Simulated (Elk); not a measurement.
# MoF (P-6m2) in Elk: a series of runs

The runs below take MoF through band structure, with PBE.

Program: Elk 11.2.3 (patched build). These are calculated values, not measurements. Logs are shortened: lines on timing, memory, paths and dates and some standing lists are left out, and cuts for length are marked.

### Step 1. The crystal as given

It takes space group P-6m2 (No. 187, hexagonal). The conventional cell has a = 2.665 Å, b = 2.665 Å, c = 4.038 Å, α = 90.00°, β = 90.00°, γ = 120.00°. Mo (site symmetry -6m2) is surrounded by 6 F at 2.54 Å and 6 Mo at 2.66 Å. F (site symmetry -6m2) is surrounded by 6 Mo at 2.54 Å and 6 F at 2.66 Å.

The cell was built by a generator and needn't be a form met in nature.

### Step 2. Band structure, PBE

File elk.in:

```
tasks
  0
  21

xctype
  20

rgkmax
  10.0

gmaxvr
  20.0

lmaxapw
  10

lmaxo
  8

nrmtscf
  1.5

nxlo
  2

lorbcnd
  .true.

nempty
  8

epspot
  1e-06

epsengy
  1e-05

maxscl
  120

stype
  3

swidth
  0.001837466

solscf
  3

tforce
  .true.

plot1d
  8 80
  0.0 0.0 0.0
  0.5 0.0 0.0
  0.3333333333 0.3333333333 0.0
  0.0 0.0 0.0
  0.0 0.0 0.5
  0.5 0.0 0.5
  0.3333333333 0.3333333333 0.5
  0.0 0.0 0.5

sppath
  './'

avec
  5.03577997143 0.00000000000 0.00000000000
  -2.51788998571 4.36110995041 0.00000000000
  0.00000000000 0.00000000000 7.63095975564

atoms
  2
  'Mo.in'
  1
  0.6666700000 0.3333300000 0.5000000000   0.000 0.000 0.000
  'F.in'
  1
  0.0000000000 0.0000000000 0.0000000000   0.000 0.000 0.000

ngridk
  11 11 7
```

File Mo.in:

```
 'Mo'                                       : spsymb
 'molybdenum'                               : spname
  -42.0000                                  : spzn
   174887.9214                              : spmass
  0.308607E-06    2.3600    48.6428    600    : rminsp, rmt, rmaxsp, nrmt
  15                                        : nstsp
   1   0   1   2.00000  T                   : nsp, lsp, ksp, occsp, spcore
   2   0   1   2.00000  T
   2   1   1   2.00000  T
   2   1   2   4.00000  T
   3   0   1   2.00000  T
   3   1   1   2.00000  T
   3   1   2   4.00000  T
   3   2   2   4.00000  T
   3   2   3   6.00000  T
   4   0   1   2.00000  F
   4   1   1   2.00000  F
   4   1   2   4.00000  F
   4   2   2   3.00000  F
   4   2   3   2.00000  F
   5   0   1   1.00000  F
   1                                        : apword
    0.1500   0  F                           : apwe0, apwdm, apwve
   0                                        : nlx
   6                                        : nlorb
   0   2                                    : lorbl, lorbord
    0.1500   0  F                           : lorbe0, lorbdm, lorbve
    0.1500   1  F
   1   2                                    : lorbl, lorbord
    0.1500   0  F                           : lorbe0, lorbdm, lorbve
    0.1500   1  F
   2   2                                    : lorbl, lorbord
    0.1500   0  F                           : lorbe0, lorbdm, lorbve
    0.1500   1  F
   0   2                                    : lorbl, lorbord
    0.1500   0  F                           : lorbe0, lorbdm, lorbve
   -2.3643   0  T
   1   2                                    : lorbl, lorbord
    0.1500   0  F                           : lorbe0, lorbdm, lorbve
   -1.3863   0  T
   2   2                                    : lorbl, lorbord
    0.1500   0  F                           : lorbe0, lorbdm, lorbve
   -0.1404   0  T
```

File F.in:

```
 'F'                                        : spsymb
 'fluorine'                                 : spname
  -9.00000                                  : spzn
   34631.97045                              : spmass
  0.666667E-06    1.8100    28.4379    300    : rminsp, rmt, rmaxsp, nrmt
   4                                        : nstsp
   1   0   1   2.00000  T                   : nsp, lsp, ksp, occsp, spcore
   2   0   1   2.00000  F
   2   1   1   2.00000  F
   2   1   2   3.00000  F
   1                                        : apword
    0.1500   0  F                           : apwe0, apwdm, apwve
   0                                        : nlx
   4                                        : nlorb
   0   2                                    : lorbl, lorbord
    0.1500   0  F                           : lorbe0, lorbdm, lorbve
    0.1500   1  F
   1   2                                    : lorbl, lorbord
    0.1500   0  F                           : lorbe0, lorbdm, lorbve
    0.1500   1  F
   0   2                                    : lorbl, lorbord
    0.1500   0  F                           : lorbe0, lorbdm, lorbve
   -1.0894   0  T
   1   2                                    : lorbl, lorbord
    0.1500   0  F                           : lorbe0, lorbdm, lorbve
   -0.4142   0  T
```

Potentials or basis: APW+lo converged.

On the command line:

```sh
$ OMP_NUM_THREADS=4 elk
```

INFO.OUT:

```text
┌─────────────────────────┐
│ Elk code version 11.2.3 │
└─────────────────────────┘

All units are atomic (Hartree, Bohr, etc.)

┌─────────────────────────────────────────────────┐
│ Ground-state run starting from atomic densities │
└─────────────────────────────────────────────────┘

Lattice vectors :
   5.035779971       0.000000000       0.000000000
  -2.517889986       4.361109950       0.000000000
   0.000000000       0.000000000       7.630959756

Reciprocal lattice vectors :
   1.247708467      0.7203653862      -0.000000000
   0.000000000       1.440730772       0.000000000
   0.000000000      -0.000000000      0.8233807422

Unit cell volume      :    167.5880105
Brillouin zone volume :    1.480119089

Muffin-tin inner radius fraction :   0.1000000000E-01

Nuclei treated as point charges

Species : 1 (Mo)
 parameters loaded from : Mo.in
 name : molybdenum
 nuclear charge    :   -42.00000000
 electronic charge :    42.00000000
 atomic mass :    174887.9214
 muffin-tin radius :    2.360000000
 number of radial points in muffin-tin :    897
 inner part over the whole radius :   0.9970803926E-02
 number on inner part of muffin-tin    :    643
 approximate nuclear radius :   0.8334154960E-04
 number of mesh points to nuclear radius :    332
 atomic positions (lattice), magnetic fields (Cartesian) :
  1 :   0.00000000  0.00000000  0.00000000    0.00000000  0.00000000  0.00000000

Species : 2 (F)
 parameters loaded from : F.in
 name : fluorine
 nuclear charge    :   -9.000000000
 electronic charge :    9.000000000
 atomic mass :    34631.97045
 muffin-tin radius :    1.810000000
 number of radial points in muffin-tin :    449
 inner part over the whole radius :   0.9849974162E-02
 number on inner part of muffin-tin    :    313
 approximate nuclear radius :   0.5278478738E-04
 number of mesh points to nuclear radius :    142
 atomic positions (lattice), magnetic fields (Cartesian) :
  1 :   0.33333000  0.66667000  0.50000000    0.00000000  0.00000000  0.00000000

Total number of atoms per unit cell :    2
Total muffin-tin volume :    79.89697180
 ratio of muffin-tin to unit cell volume :   0.4767463468

Spin treatment :
 spin-unpolarised

Number of Bravais lattice symmetries :    8
Number of crystal symmetries         :    2
Crystal has no inversion symmetry
Complex Hermitian eigensolver will be used

k-point grid :     11    11     7
k-point offset :    0.000000000       0.000000000       0.000000000
k-point set is reduced with full crystal symmetry group
Total number of k-points :      484

Muffin-tin radius times maximum |G+k| :    10.00000000
 using average radius
Maximum |G+k| for APW functions       :    4.796163070
Maximum (1/2)|G+k|²                   :    11.50159009
Maximum |G| for potential and density :    20.00000000
Constant for pseudocharge density :   12
 order of it for each species :   19  19
 order of it for pair densities of each species (exact exchange by exxq0 0: 21) :   19  15
Radial integration step length :    1

G-vector grid sizes :     35    35    49
Number of G-vectors :    22531

Maximum angular momentum used for
 APW functions            :   10
 outer part of muffin-tin :    8
 inner part of muffin-tin :    2

Total nuclear charge    :   -51.00000000
Total core charge       :    30.00000000
Total valence charge    :    21.00000000
Total excess charge     :    0.000000000
Total electronic charge :    51.00000000

Effective Wigner radius, rₛ :   0.9222770180

Number of empty states         :     16
Total number of valence states :     27
Total number of core states    :     30

Conduction state local-orbitals added automatically
Third-order local-orbitals added for an l without core states : F
Total number of local-orbitals :    216

Exchange-correlation functional :     20     0     0
 Perdew-Burke-Ernzerhof, Phys. Rev. Lett. 77, 3865 (1996)
 gradient requirement :    1
 generalised gradient approximation (GGA)

Smearing type :    3
 Fermi-Dirac
Smearing width :   0.1837466000E-02
Effective electronic temperature (K) :    580.2258717

Mixing type :    3
 Broyden mixing, J. Phys. A: Math. Gen. 17, L317 (1984)

Kohn-Sham potential initialised from atomic data

┌──────────────────────────────┐
│ Self-consistent loop started │
└──────────────────────────────┘

┌─────────────────┐
│ Loop number : 1 │
└─────────────────┘

Energies :
 Fermi                       :     0.20491634939621
 sum of occupied eigenvalues :     -2415.1781210139
 electron kinetic            :      4096.2677684045
 core electron kinetic       :      3978.6484667830
 Coulomb                     :     -8049.6184218885
 Coulomb potential           :     -6336.1816320149
 nuclear-nuclear             :     -506.73102899741
 electron-nuclear            :     -8761.3864416601
 Madelung                    :     -4881.5276058810
 xc potential                :     -175.26425740355
 exchange                    :     -129.54709807216
 correlation                 :     -2.5100890851336
 electron entropic           :    -0.30154079983246E-03
 total energy                :     -4085.4081421821

Density of states at Fermi energy :    27.53114196
 (states/Hartree/unit cell)

Estimated indirect band gap :   0.1341789870E-02
 from k-point 484 to k-point 343
Estimated direct band gap   :   0.1153848013E-01
 at k-point 411

Charges :
 core                        :    30.00000000
 valence                     :    21.00000000
 interstitial                :    2.545290624
 muffin-tins (core leakage)
  species : 1 (Mo)
   atom 1                    :    39.58871276     (  0.8720567557E-06)
  species : 2 (F)
   atom 1                    :    8.865996616     ( -0.9767577231E-06)
 total in muffin-tins        :    48.45470938
 total calculated charge     :    51.00000945
 total charge                :    51.00000000
 error                       :   0.9453001049E-05

┌─────────────────┐
│ Loop number : 2 │
└─────────────────┘

Energies :
 Fermi                       :     0.20615566438778
 sum of occupied eigenvalues :     -2415.1439038718
 electron kinetic            :      4095.8553167878
 core electron kinetic       :      3978.3667143523
 Coulomb                     :     -8049.6525806345
 Coulomb potential           :     -6336.1058695675
 nuclear-nuclear             :     -506.73102899741
 electron-nuclear            :     -8761.5286796591
 Madelung                    :     -4881.5996458507
 xc potential                :     -174.89335109210
 exchange                    :     -129.54638473086
 correlation                 :     -2.5101299304342
 electron entropic           :    -0.30292928855619E-03
 total energy                :     -4085.8540814373

Density of states at Fermi energy :    27.61465172
 (states/Hartree/unit cell)

Estimated indirect band gap :   0.1312201646E-02
 from k-point 273 to k-point 275
Estimated direct band gap   :   0.1143958866E-01
 at k-point 449

Charges :
 core                        :    30.00000000
 valence                     :    21.00000000
 interstitial                :    2.545427866
 muffin-tins (core leakage)
  species : 1 (Mo)
   atom 1                    :    39.59465404     (  0.8693311671E-06)
  species : 2 (F)
   atom 1                    :    8.859918092     ( -0.9767572413E-06)
 total in muffin-tins        :    48.45457213
 total calculated charge     :    51.00000917
 total charge                :    51.00000000
 error                       :   0.9173080805E-05

RMS change in Kohn-Sham potential (target) :    6.060880231     (  0.1000000000E-05)
Absolute change in total energy (target)   :   0.4459392552     (  0.1000000000E-04)

[... 13 loops left out; their totals and residuals stand in TOTENERGY.OUT and RMSDVS.OUT ...]

┌──────────────────┐
│ Loop number : 16 │
└──────────────────┘

Energies :
 Fermi                       :     0.39685269842597
 sum of occupied eigenvalues :     -2406.3122187738
 electron kinetic            :      4098.0372749141
 core electron kinetic       :      3978.3038187675
 Coulomb                     :     -8050.7707920009
 Coulomb potential           :     -6332.2830849229
 nuclear-nuclear             :     -506.73102899741
 electron-nuclear            :     -8767.2628706731
 Madelung                    :     -4884.6292495394
 xc potential                :     -172.06640876501
 exchange                    :     -129.57071833837
 correlation                 :     -2.5105139223150
 electron entropic           :    -0.22648864140777E-03
 total energy                :     -4084.8149758361

Density of states at Fermi energy :    17.71176616
 (states/Hartree/unit cell)

Estimated indirect band gap :   0.3797785369E-02
 from k-point 130 to k-point 464
Estimated direct band gap   :   0.1374932981E-01
 at k-point 402

Charges :
 core                        :    30.00000000
 valence                     :    21.00000000
 interstitial                :    2.478124772
 muffin-tins (core leakage)
  species : 1 (Mo)
   atom 1                    :    39.85971132     (  0.7864537395E-06)
  species : 2 (F)
   atom 1                    :    8.662163909     ( -0.9767436882E-06)
 total in muffin-tins        :    48.52187523
 total calculated charge     :    50.99999528
 total charge                :    51.00000000
 error                       :   0.4721627356E-05

RMS change in Kohn-Sham potential (target) :   0.5059278584E-06 (  0.1000000000E-05)
Absolute change in total energy (target)   :   0.8325646377E-06 (  0.1000000000E-04)

Convergence targets achieved

┌──────────────────┐
│ Loop number : 17 │
└──────────────────┘

Energies :
 Fermi                       :     0.39685286653648
 sum of occupied eigenvalues :     -2406.3122066070
 electron kinetic            :      4098.0372775246
 core electron kinetic       :      3978.3038184712
 Coulomb                     :     -8050.7707869891
 Coulomb potential           :     -6332.2830812592
 nuclear-nuclear             :     -506.73102899741
 electron-nuclear            :     -8767.2628639244
 Madelung                    :     -4884.6292463595
 xc potential                :     -172.06640287240
 exchange                    :     -129.57071821895
 correlation                 :     -2.5105139187513
 electron entropic           :    -0.22648849646042E-03
 total energy                :     -4084.8149680907

Density of states at Fermi energy :    17.71174761
 (states/Hartree/unit cell)

Estimated indirect band gap :   0.3797803158E-02
 from k-point 130 to k-point 396
Estimated direct band gap   :   0.1374931892E-01
 at k-point 458

Charges :
 core                        :    30.00000000
 valence                     :    21.00000000
 interstitial                :    2.478124678
 muffin-tins (core leakage)
  species : 1 (Mo)
   atom 1                    :    39.85971143     (  0.7864543754E-06)
  species : 2 (F)
   atom 1                    :    8.662163887     ( -0.9767438200E-06)
 total in muffin-tins        :    48.52187532
 total calculated charge     :    50.99999528
 total charge                :    51.00000000
 error                       :   0.4721651351E-05

┌──────────────────────────────┐
│ Self-consistent loop stopped │
└──────────────────────────────┘

Wrote STATE.OUT

Warning : forces can be off the total's slope at a low rgkmax or by a GGA

Forces :
 species :    1 (Mo)
  atom :    1
   Hellmann-Feynman          :    -0.00043088   -0.00203327    0.00000000
   IBS                       :     0.00043332    0.00204110    0.00000000
   total force               :     0.00000244    0.00000783    0.00000000
   total magnitude           :     0.00000821
 species :    2 (F)
  atom :    1
   Hellmann-Feynman          :     0.00000010   -0.00000143    0.00000000
   IBS                       :    -0.00000254   -0.00000640    0.00000000
   total force               :    -0.00000244   -0.00000783    0.00000000
   total magnitude           :     0.00000821
```

It took 12 min on 4 threads of Arm Neoverse N1, shared host; peak memory 0.31 GiB.

The run converged, but some of its settings lie outside the range that counts as converged, so its numbers aren't taken as properties of the crystal.

What came out:

```
Free energy                          : -111153.4778 eV
Band gap along the path              : none (metal or under the smearing width)
Density of states at the Fermi level : 0.65 states/eV per cell
```

Caveat: with lmaxo under 10 this program's forces and energies of distorted or low-symmetry cells aren't converged; an odd number of electrons without spin polarisation forces a metal; a magnetic or distorted state may lie lower.

(Continued in part 2 of 2.)
